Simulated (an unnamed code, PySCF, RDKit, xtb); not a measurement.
**C2HGeO−: from the formula to a structure**

Task: start from the formula C2HGeO− (charge -1), draw up candidate structures, narrow them down in stages, and characterise the one that lies lowest at 400 K.

The funnel: GFN2-xTB relaxations, single points with a density functional, relaxations at PBE0-D3(BJ)/def2-SVPD, harmonic vibrations, and a last energy at a higher level. All values are calculated.

7 further runs of the same task are left out: 7 set aside as unsound or not needed.

### 1 Drawing up candidates

A program enumerates the bonding patterns with one Lewis structure each (two rings at most, one unusual centre or charged pair), with their diastereomers. O–O, O–halogen and N–halogen bonds and N–N–N chains are not drawn. That gives 27 candidates.

c010 [C-]1=[CH][Ge][O]1 (triplet); c045 [C-]#C[O][GeH] (triplet); c050 C#[C][Ge-]=[O]; c133 [Ge]=[C]1[CH-]O1 (triplet); c138 [C-]#[C][Ge][OH] (triplet); c141 [Ge]=[C]1[CH-]O1; c199 O=[C-][CH]=[Ge]; c234 [C-]1=[Ge]2[O][C@H]12; c248 [CH-]=[Ge]=[C]=O; c275 [C-]1=[CH][Ge][O]1; c314 O[C-]=[C]=[Ge] (triplet); c461 O1[C]2=[Ge-][C@H]12; c513 [C-]#[C][Ge][OH]; c545 O=[C-][CH]=[Ge] (triplet); c581 O=C=[C]=[GeH-]; c623 [C-]#[C][GeH]=[O]; c661 [C-]#C[O][GeH]; c680 O[C-]=[C]=[Ge]; c788 [O-][C]1=[Ge]=[CH]1; c831 [CH-]=[C]1[O][Ge]1; c851 [GeH][C]1=[C-]O1; c859 [CH]1=[C]2[O][Ge-]12; c900 [C-]#[Ge][CH]=O; c930 [GeH][C]1=[C-]O1 (triplet); c958 [CH-]=[C]1[O][Ge]1 (triplet); c960 [C-]1=[C]2[O][Ge@H]12; c970 O=C[C]#[Ge-].

Candidates are built by distance geometry, with a force field where one applies, in up to four conformers (letters a to d). 16 starts with atoms placed at random are added, to find patterns that the rules miss.

### 2 Cheap relaxation of all starts

All 53 starts are relaxed the same way. One of them, c223 (atoms placed at random), in full:

File start.xyz:

```xyz
5
c223
C      0.277360    -0.180760    -1.395560
C      0.289710    -1.290230     0.002170
Ge     1.599140     0.593570     1.061740
O     -0.670880     0.787120    -0.574540
H      0.440720     1.157510     0.127150
```

On the command line:

```bash
$ xtb start.xyz --gfn 2 --opt --chrg -1
```

What it wrote, cut to the lines that bear on the results:

```text
* xtb version 6.7.1
[...]
          :  # basis functions                  23          :
[...]
          :  # electrons                        20          :
[...]
          :  Hamiltonian                  GFN2-xTB          :
[...]
          :  net charge                         -1          :
          :  unpaired electrons                  0          :
[...]
   *** convergence criteria satisfied after 40 iterations ***
[...]
   *** GEOMETRY OPTIMIZATION CONVERGED AFTER 26 ITERATIONS ***
[...]
   *** convergence criteria satisfied after 3 iterations ***
[...]
         ::                     SUMMARY                     ::
         :::::::::::::::::::::::::::::::::::::::::::::::::::::
         :: total energy             -10.820006202392 Eh    ::
         :: gradient norm              0.000327860599 Eh/a0 ::
         :: HOMO-LUMO gap              1.690492133641 eV    ::
         ::.................................................::
         :: SCC energy               -10.888665760121 Eh    ::
         :: -> isotropic ES            0.144889233781 Eh    ::
         :: -> anisotropic ES         -0.006431745171 Eh    ::
         :: -> anisotropic XC          0.000301231750 Eh    ::
         :: -> dispersion             -0.004130419072 Eh    ::
         :: repulsion energy           0.068659557729 Eh    ::
         :: add. restraining           0.000000000000 Eh    ::
         :: total charge              -1.000000000000 e     ::
         :::::::::::::::::::::::::::::::::::::::::::::::::::::
[...]
        10        2.0000           -0.1148344              -3.1248 (HOMO)
        11                         -0.0527100              -1.4343 (LUMO)
[...]
     #   Z          covCN         q      C6AA      α(0)
     1   6          1.830    -0.193    36.784     9.799
     2   6          2.718    -0.044    29.075     8.827
     3  32          1.644     0.031   258.487    33.634
     4   8          1.686    -0.457    21.979     6.329
     5   1          0.743    -0.336    31.243     8.828
[...]
     #   Z sym  total        # sym  WBO       # sym  WBO       # sym  WBO
 ---------------------------------------------------------------------------
     1   6      2.730 --     2      1.552     4      0.978     3      0.189
     2   6      3.781 --     1      1.552     3      1.388     4      0.833
     3  32      2.653 --     2      1.388     5      0.862     4      0.215
                             1      0.189
     4   8      2.032 --     1      0.978     2      0.833     3      0.215
     5   1      0.887 --     3      0.862
 ---------------------------------------------------------------------------
[...]
molecular dipole:
                 x           y           z       tot (Debye)
 q only:        0.244      -0.924       0.799
   full:       -0.100      -0.375       0.860       2.397
molecular quadrupole (traceless):
[...]
          | TOTAL ENERGY              -10.820006202392 Eh   |
          | GRADIENT NORM               0.000327860599 Eh/α |
          | HOMO-LUMO GAP               1.690492133641 eV   |
           -------------------------------------------------
[...]
```

### 3 The minima found

52 of the 53 relaxations converged; 21 ended on a minimum already found. 31 distinct structures remain, the lowest 22 here:

```csv
label,start,SMILES after,spin,energy (kcal/mol),note
c831a,drawn and random,C#[C][Ge-]=[O],singlet,0.0,bonds changed
c581a,drawn,O=C=[C]=[GeH-],singlet,1.2,
c956,random and drawn,[O][C]1[CH][Ge]1 ‡,singlet,23.6,
c453,random,[C][C]1[O][GeH]1 ‡,singlet,26.5,
c970a,drawn,O=C[C]#[Ge-],singlet,31.4,
c661a,drawn,[C][C][O][Ge].[H] ‡,singlet,31.8,loosely bound
c623a,drawn,[C-]#[C][GeH]=[O],singlet,40.1,
c275a,drawn,[C]1[CH][Ge][O]1 ‡,singlet,43.9,
c569,random and drawn,[C-]#[C][Ge][OH],singlet,44.9,
c234a,drawn,[C]1[CH][O][Ge]1 ‡,singlet,45.3,
c545c,drawn,[O][C][CH][Ge] ‡,triplet,60.7,
c433,random and drawn,[O]1[C]2[Ge][CH]12 ‡,singlet,66.7,
c199b,drawn,O=[C-][CH]=[Ge],singlet,68.5,
c010b,drawn,[C-]1=[CH][Ge][O]1,triplet,70.3,
c960a,drawn,[C]1[C]2[Ge][O]12.[H] ‡,singlet,70.9,loosely bound
c851a,drawn and random,[GeH][C]1=[C-]O1,singlet,72.1,
c958b,drawn,[CH-]=[C]1[O][Ge]1,triplet,77.0,
c133a,drawn,O=C[C]#[Ge-],triplet,77.1,bonds changed
c242,random,[C]1[CH][Ge][O]1 ‡,singlet,78.6,
c601,random,[O]1[C]2[Ge][CH]12 ‡,singlet,78.6,
c248a,drawn and random,[CH-]=[Ge]=[C]=O,singlet,80.8,
c867,random,[OH][C]1[C][Ge]1 ‡,singlet,80.9,
```

‡ marks the bonded skeleton alone, with all bonds drawn single: no Lewis structure was assigned that passes a check against the bond lengths.

GFN2-xTB has no spin polarisation, so it can't rank spin states and is rough for open shells.

### 4 Screening with a density functional

A choice of the minima (the low ones first, few conformers of a pattern, up to a cap) and the lowest that fell apart get a single point at r2SCAN-D4/def2-SVPD on the tight-binding geometry, and one at HF/STO-3G for comparison. The lowest singlets are also tried as triplets at the same geometry (label ending in t). The first, c831a:

File input.yaml:

```yaml
crystal:
  periodic: [false, false, false]
  atoms:
    - {symbol: C, position_ang: [-0.834146, 2.191671, 1.235045]}
    - {symbol: C, position_ang: [-0.328278, 1.558272, 0.336126]}
    - {symbol: Ge, position_ang: [0.899947, 0.507311, -1.203710]}
    - {symbol: O, position_ang: [0.112944, -0.856705, -1.634710]}
    - {symbol: H, position_ang: [-1.309957, 2.736777, 2.022996]}
basis:
  gaussian: {orbitals: def2-SVPD}
hamiltonian: {xc: {name: r2SCAN}, dispersion: d4}
total_charge: -1
scf: {lower_state_search: "off"}
```

On the command line:

```bash
$ dft run input.yaml --threads 2 --pin off --max-ram 4350MiB --events-out events.jsonl --progress --plain --runs-dir runs
```

What it wrote, cut to the lines that bear on the results:

```text
Warning: RAYON_NUM_THREADS=2 ignored (pool sized by the plan → 2); use --threads N
Functional definition: r2SCAN
  name "r2SCAN"
[...]
996 factors; their error is unknown
[...]
mean field -60641.81634241 eV, -2228.5456460842 hartree, gradient 3.2e-6 eV, S^2 0.000000; 0 other end points of the search recorded, 0 dependent functions left out
reference -60641.81635396 eV, -2228.5456465086 hartree; 27, 27 occupied and 82, 82 virtual orbitals, 996 factors
Total energy: -60641.84340986 eV, -2228.5466407945 hartree
Checks for a lower state left out: stability, starts, cluster_reference, orbital_swaps, neighbouring_geometries, increment
```

It took 1.4 s on 2 threads of Arm Neoverse V1, shared host.

Relative energies in kcal/mol, each column from its lowest structure that stays in one piece:

```csv
label,SMILES,spin,GFN2-xTB,HF/STO-3G,r2SCAN-D4/def2-SVPD
c956,[O][C]1[CH][Ge]1 ‡,singlet,23.6,0.0,0.0
c970a,O=C[C]#[Ge-],singlet,31.4,18.9,3.0
c581a,O=C=[C]=[GeH-],singlet,1.2,27.1,4.0
c545c,[O][C][CH][Ge] ‡,triplet,60.7,17.3,9.6
c831a,C#[C][Ge-]=[O],singlet,0.0,13.0,13.5
c581at,O=C=[C]=[GeH-],triplet,–,–,32.9
c956t,[O][C]1[CH][Ge]1 ‡,triplet,–,–,34.3
c970at,O=C[C]#[Ge-],triplet,–,–,45.8
c453,[C][C]1[O][GeH]1 ‡,singlet,26.5,50.3,48.2
c661a,[C][C][O][Ge].[H] ‡,singlet,31.8,82.8,81.9
```

‡ marks the bonded skeleton alone, with all bonds drawn single: no Lewis structure was assigned that passes a check against the bond lengths.

### 5 Patterns that tight binding lost

Some ordinary bonding patterns rearranged or fell apart under GFN2-xTB. Their starts are relaxed at r2SCAN-D4/def2-SVPD instead (label ending in r). The first, c960ar:

File input.yaml:

```yaml
crystal:
  periodic: [false, false, false]
  atoms:
    - {symbol: C, position_ang: [0.311168, 0.728577, -0.892193]}
    - {symbol: C, position_ang: [0.654453, 1.363550, 0.431512]}
    - {symbol: Ge, position_ang: [-1.036218, 1.419106, -0.075860]}
    - {symbol: O, position_ang: [-0.197157, 0.046922, 0.425412]}
    - {symbol: H, position_ang: [-1.205364, 2.660187, 0.903925]}
basis:
  gaussian: {orbitals: def2-SVPD}
total_charge: -1
hamiltonian: {xc: {name: r2SCAN}, dispersion: d4}
scf: {lower_state_search: off}
relax: {f_tol: 0.01}
```

On the command line:

```bash
$ dft run input.yaml --threads 2 --pin off --max-ram 4350MiB --events-out events.jsonl --progress --plain --runs-dir runs
```

What it wrote, cut to the lines that bear on the results:

```text
Warning: RAYON_NUM_THREADS=2 ignored (pool sized by the plan → 2); use --threads N
[...]
Functional definition: r2SCAN
  name "r2SCAN"
[...]
996 factors; their error is unknown
[...]
mean field -60634.73092302 eV, -2228.2852617243 hartree, gradient 2.2e-6 eV, S^2 0.000000; 0 other end points of the search recorded, 0 dependent functions left out
[...]
reference -60634.73093449 eV, -2228.2852621456 hartree; 27, 27 occupied and 82, 82 virtual orbitals, 996 factors
relax step   1: F+E_penalty+E_count = -60634.75829227 eV  Δ(F+E_penalty+E_count) = +0.000e0 eV  max|allowed force component| = 1.580e1 eV/Å  Δτ_max = 0.0000 Å  (19 SCF iters, accepted)
[...]
relax step   3: F+E_penalty+E_count = -60638.30237734 eV  Δ(F+E_penalty+E_count) = -1.313e0 eV  max|allowed force component| = 2.648e0 eV/Å  Δτ_max = 0.1946 Å  (28 SCF iters, accepted)
[...]
relax step   9: F+E_penalty+E_count = -60638.70343942 eV  Δ(F+E_penalty+E_count) = -9.152e-4 eV  max|allowed force component| = 2.536e-2 eV/Å  Δτ_max = 0.0110 Å  (23 SCF iters, accepted)
[...]
relax step  10: F+E_penalty+E_count = -60638.70349507 eV  Δ(F+E_penalty+E_count) = -5.566e-5 eV  max|allowed force component| = 6.932e-3 eV/Å  Δτ_max = 0.0024 Å  (25 SCF iters, accepted)
Total energy: -60638.70350624 eV, -2228.4312514647 hartree
Atom 0 at     0.451959     0.894164    -0.850527 Å, force     0.005639    -0.002554     0.004224 eV/Å
Atom 1 at     0.897897     1.131451     0.414532 Å, force    -0.004522    -0.005194    -0.005220 eV/Å
Atom 2 at    -1.454469     1.461751    -0.230312 Å, force    -0.005603     0.006536     0.000452 eV/Å
Atom 3 at    -0.250907     0.141805     0.577299 Å, force     0.006932     0.003536     0.000586 eV/Å
Atom 4 at    -1.117597     2.589171     0.881804 Å, force    -0.002446    -0.002324    -0.000042 eV/Å
Dipole moment:    -0.832464     0.155065    -0.123172 e Å
Checks for a lower state left out: stability, starts, cluster_reference, orbital_swaps, neighbouring_geometries, increment
```

Wall time 21 s (2 threads of Arm Neoverse V1, shared host).

Energies at r2SCAN-D4/def2-SVPD after that relaxation, from the lowest structure of the screen (which was not relaxed at this level):

```csv
label,SMILES,spin,energy (kcal/mol)
c960ar,[C]1[C][GeH][O]1 ‡,singlet,85.9
```

‡ marks the bonded skeleton alone, with all bonds drawn single: no Lewis structure was assigned that passes a check against the bond lengths.

### 6 Refinement at PBE0-D3(BJ)/def2-SVPD

5 candidates are relaxed at PBE0-D3(BJ)/def2-SVPD (chosen among the lowest in one piece, with other spins of them). The first, c956:

File input.yaml:

```yaml
crystal:
  periodic: [false, false, false]
  atoms:
    - {symbol: C, position_ang: [-0.346243, 0.038733, -0.481143]}
    - {symbol: C, position_ang: [0.466496, 0.346042, 0.576901]}
    - {symbol: Ge, position_ang: [-0.196886, 1.911137, -0.373978]}
    - {symbol: O, position_ang: [1.151988, -0.152034, 1.505373]}
    - {symbol: H, position_ang: [-0.690125, -0.913298, -0.888363]}
basis:
  gaussian:
    orbitals: def2-SVPD
total_charge: -1
hamiltonian:
  xc: {name: PBE0}
  dispersion: d3bj
scf:
  lower_state_search: "off"
relax:
  f_tol: 0.003
```

On the command line:

```bash
$ dft run input.yaml --threads 2 --pin off --max-ram 4350MiB --events-out events.jsonl --progress --plain --runs-dir runs
```

What it wrote, cut to the lines that bear on the results:

```text
Warning: RAYON_NUM_THREADS=2 ignored (pool sized by the plan → 2); use --threads N
[...]
Functional definition: PBE0
  name "PBE0"
[...]
1156 factors; integrals over basis functions are off by at most 3.1e-4 eV
[...]
mean field -60632.98338082 eV, -2228.2210407327 hartree, gradient 1.7e-6 eV, S^2 0.000000; 0 other end points of the search recorded, 0 dependent functions left out
[...]
reference -60632.98340963 eV, -2228.2210417915 hartree; 27, 27 occupied and 82, 82 virtual orbitals, 1156 factors
relax step   1: F+E_penalty+E_count = -60633.07747090 eV  Δ(F+E_penalty+E_count) = +0.000e0 eV  max|allowed force component| = 1.772e0 eV/Å  Δτ_max = 0.0000 Å  (16 SCF iters, accepted)
[...]
relax step   6: F+E_penalty+E_count = -60633.13942804 eV  Δ(F+E_penalty+E_count) = -1.434e-5 eV  max|allowed force component| = 4.227e-3 eV/Å  Δτ_max = 0.0014 Å  (15 SCF iters, accepted)
[...]
relax step   7: F+E_penalty+E_count = -60633.13942851 eV  Δ(F+E_penalty+E_count) = -4.712e-7 eV  max|allowed force component| = 1.538e-3 eV/Å  Δτ_max = 0.0002 Å  (14 SCF iters, accepted)
Total energy: -60633.13945743 eV, -2228.2267764427 hartree
Atom 0 at    -0.330368     0.035632    -0.459646 Å, force    -0.000181     0.001538    -0.000285 eV/Å
Atom 1 at     0.492173     0.332497     0.611389 Å, force     0.000465    -0.000417     0.000312 eV/Å
Atom 2 at    -0.229441     1.921674    -0.417547 Å, force    -0.000118    -0.001167    -0.000015 eV/Å
Atom 3 at     1.162786    -0.166549     1.520302 Å, force    -0.000154     0.000233    -0.000035 eV/Å
Atom 4 at    -0.709920    -0.892674    -0.915708 Å, force    -0.000012    -0.000187     0.000023 eV/Å
Dipole moment:    -0.335459     0.356978    -0.459879 e Å
Checks for a lower state left out: stability, starts, cluster_reference, orbital_swaps, neighbouring_geometries, increment
```

Run time: 14 s. Hardware: 2 threads of Arm Neoverse V1, shared host.

Energy change by step (eV): 0.0000, -0.0428, -0.0613, -0.0617, -0.0619, -0.0620, -0.0620.

After the run. Bond lengths: C1–C2 1.383 Å, C1–Ge3 1.889 Å, C2–Ge3 2.026 Å, C2–O4 1.235 Å, C1–H5 1.102 Å. Angles: C1–C2–Ge3 64.1°, C1–C2–O4 143.7°, Ge3–C2–O4 152.2°, C2–C1–Ge3 74.7°, C1–Ge3–C2 41.2°, C2–C1–H5 135.0°, Ge3–C1–H5 150.3°.

### 7 Ranking at PBE0-D3(BJ)/def2-SVPD

```csv
label,spin,r2SCAN-D4/def2-SVPD (kcal/mol),"PBE0-D3(BJ)/def2-SVPD, relaxed (kcal/mol)",time
c581a,singlet,4.0,0.0,19 s
c956,singlet,0.0,0.7,14 s
c970a,singlet,3.0,6.4,20 s
c545c,triplet,9.6,8.4,41 s
c831a,singlet,13.5,14.5,16 s
```

c581a: Bond lengths: C1–C2 1.277 Å, C2–Ge3 1.841 Å, C1–O4 1.204 Å, Ge3–H5 1.631 Å. Angles: C1–C2–Ge3 154.3°, C2–C1–O4 176.4°, C2–Ge3–H5 98.8°.

c956: Bond lengths: C1–C2 1.383 Å, C1–Ge3 1.889 Å, C2–Ge3 2.026 Å, C2–O4 1.235 Å, C1–H5 1.102 Å. Angles: C1–C2–Ge3 64.1°, C1–C2–O4 143.7°, Ge3–C2–O4 152.2°, C2–C1–Ge3 74.7°, C1–Ge3–C2 41.2°, C2–C1–H5 135.0°, Ge3–C1–H5 150.3°.

c970a: Bond lengths: C1–C2 1.407 Å, C2–Ge3 1.728 Å, C1–O4 1.240 Å, C1–H5 1.129 Å. Angles: C1–C2–Ge3 174.7°, C2–C1–O4 129.5°, C2–C1–H5 113.3°, O4–C1–H5 117.2°.

c545c: Bond lengths: C1–C2 1.300 Å, C2–Ge3 2.078 Å, C1–O4 1.187 Å, C2–H5 1.091 Å. Angles: C1–C2–Ge3 117.9°, C2–C1–O4 175.7°, C1–C2–H5 121.3°, Ge3–C2–H5 120.7°.

### 8 Vibrations and thermal terms

The lowest few in one piece go on as finalists (c545c, c831a drop out). Harmonic vibrations at PBE0-D3(BJ)/def2-SVPD test each finalist and give the zero-point energy and the thermal terms. The first, c581a:

File input.yaml:

```yaml
crystal:
  periodic: [false, false, false]
  atoms:
    - symbol: C
      position_ang: [1.112141, 2.466509, 1.600503]
    - symbol: C
      position_ang: [1.022315, 2.251134, 0.345384]
    - symbol: Ge
      position_ang: [1.178724, 2.706326, -1.431315]
    - symbol: O
      position_ang: [1.170832, 2.599648, 2.795325]
    - symbol: H
      position_ang: [0.653444, 1.311764, -2.094364]
basis:
  gaussian:
    orbitals: def2-SVPD
total_charge: -1
hamiltonian:
  xc: {name: PBE0}
  dispersion: d3bj
scf:
  lower_state_search: "off"
phonons: {}
```

On the command line:

```bash
$ dft run input.yaml --threads 2 --pin off --max-ram 4350MiB --events-out events.jsonl --progress --plain --runs-dir runs
```

What it wrote, cut to the lines that bear on the results:

```text
Warning: RAYON_NUM_THREADS=2 ignored (pool sized by the plan → 2); use --threads N
Functional definition: PBE0
  name "PBE0"
[...]
1157 factors; integrals over basis functions are off by at most 3.7e-4 eV
[...]
mean field -60633.08332370 eV, -2228.2247135660 hartree, gradient 7.5e-6 eV, S^2 0.000000; 0 other end points of the search recorded, 0 dependent functions left out
[...]
reference -60633.08335492 eV, -2228.2247147133 hartree; 27, 27 occupied and 82, 82 virtual orbitals, 1157 factors
[...]
1157 factors; integrals over basis functions are off by at most 3.7e-4 eV
mean field -60633.08328715 eV, -2228.2247122226 hartree, gradient 2.8e-6 eV, S^2 0.000000; 0 other end points of the search recorded, 0 dependent functions left out
[...]
reference -60633.08331838 eV, -2228.2247133703 hartree; 27, 27 occupied and 82, 82 virtual orbitals, 1157 factors
[...]
reference -60633.08335326 eV, -2228.2247146521 hartree; 27, 27 occupied and 82, 82 virtual orbitals, 1157 factors
Total energy: -60633.17068442 eV, -2228.2279240131 hartree
Atom 0 at     1.112141     2.466509     1.600503 Å, force    -0.000187    -0.000511     0.000519 eV/Å
Atom 1 at     1.022315     2.251134     0.345384 Å, force     0.000151     0.000364     0.001982 eV/Å
Atom 2 at     1.178724     2.706326    -1.431315 Å, force    -0.000076    -0.000188    -0.000813 eV/Å
Atom 3 at     1.170832     2.599648     2.795325 Å, force     0.000014     0.000070    -0.001640 eV/Å
Atom 4 at     0.653444     1.311764    -2.094364 Å, force     0.000099     0.000266    -0.000048 eV/Å
Dipole moment:     0.044552     0.131811    -0.612428 e Å
Vibrations: 85.88 148.60 478.39 559.67 616.77 758.45 1412.02 1715.26 2173.19 cm⁻¹, zero-point energy 0.492728 eV
Checks for a lower state left out: stability, starts, cluster_reference, orbital_swaps, neighbouring_geometries, increment
```

Wall time 36 s (2 threads of Arm Neoverse V1, shared host).

### 9 Thermal terms of the finalists

At 400 K and 1 atm, ideal gas, rigid rotor and harmonic oscillator:

```csv
label,SMILES,spin,point group,lowest mode (cm⁻¹),zero-point (kcal/mol),G − E (kcal/mol)
c581a,O=C=[C]=[GeH-],singlet,Cs,86,11.4,-14.4
c956,[O][C]1[CH][Ge]1 ‡,singlet,Cs,300,13.7,-11.0
c970a,O=C[C]#[Ge-],singlet,Cs,152,13.9,-11.4
```

‡ marks the bonded skeleton alone, with all bonds drawn single: no Lewis structure was assigned that passes a check against the bond lengths.

### 10 Last filter: a higher level

Each finalist gets a single point at CCSD(T)/def2-SVPD + MP2/def2-TZVPPD - MP2/def2-SVPD.

c581a, CCSD(T)/def2-SVPD:

Edit input.yaml of step 8 so:

```diff
@@ -1 +1,4 @@
+basis:
+  gaussian:
+    orbitals: def2-SVPD
 crystal:
@@ -13,11 +16,5 @@
       position_ang: [0.653444, 1.311764, -2.094364]
-basis:
-  gaussian:
-    orbitals: def2-SVPD
 total_charge: -1
-hamiltonian:
-  xc: {name: PBE0}
-  dispersion: d3bj
-scf:
-  lower_state_search: "off"
-phonons: {}
+correlation:
+  method: ccsd_t
+  frozen_orbitals: {O: 1, Ge: 9, H: 0, C: 1}
```

On the command line:

```bash
$ dft run input.yaml --threads 2 --pin off --max-ram 4350MiB --events-out events.jsonl --progress --plain --runs-dir runs
```

What it wrote, cut to the lines that bear on the results:

```text
Warning: RAYON_NUM_THREADS=2 ignored (pool sized by the plan → 2); use --threads N
Functional definition: HF
  name "HF"
[...]
1075 factors; integrals over basis functions are off by at most 1.1e-3 eV
[...]
mean field -60576.03001824 eV, -2226.1280432625 hartree, gradient 2.7e-6 eV, S^2 0.000000; 0 other end points of the search recorded, 0 dependent functions left out
12 core orbitals not correlated: weight in the atoms' cores, before any rotation towards them, 1.000 or more for the frozen orbitals, at most 0.000 for the correlated occupied ones
reference -60576.03001824 eV, -2226.1280432625 hartree; 15, 15 occupied and 82, 82 virtual orbitals, 1075 factors
second order -18.55034733 eV of doubles, -0.00000000 eV of singles
cycle   1  -17.75280696 eV  change    8.0e-1 eV  update   1.5e-1
[...]
cycle  12  -18.58108072 eV  change   -2.0e-5 eV  update   1.2e-5
perturbative correction -0.92261566 eV, -0.0339055003 hartree
Total energy: -60595.53371463 eV, -2226.8447908846 hartree
```

Wall time 6.3 s (2 threads of Arm Neoverse V1, shared host).

[end of part 1 of 2]
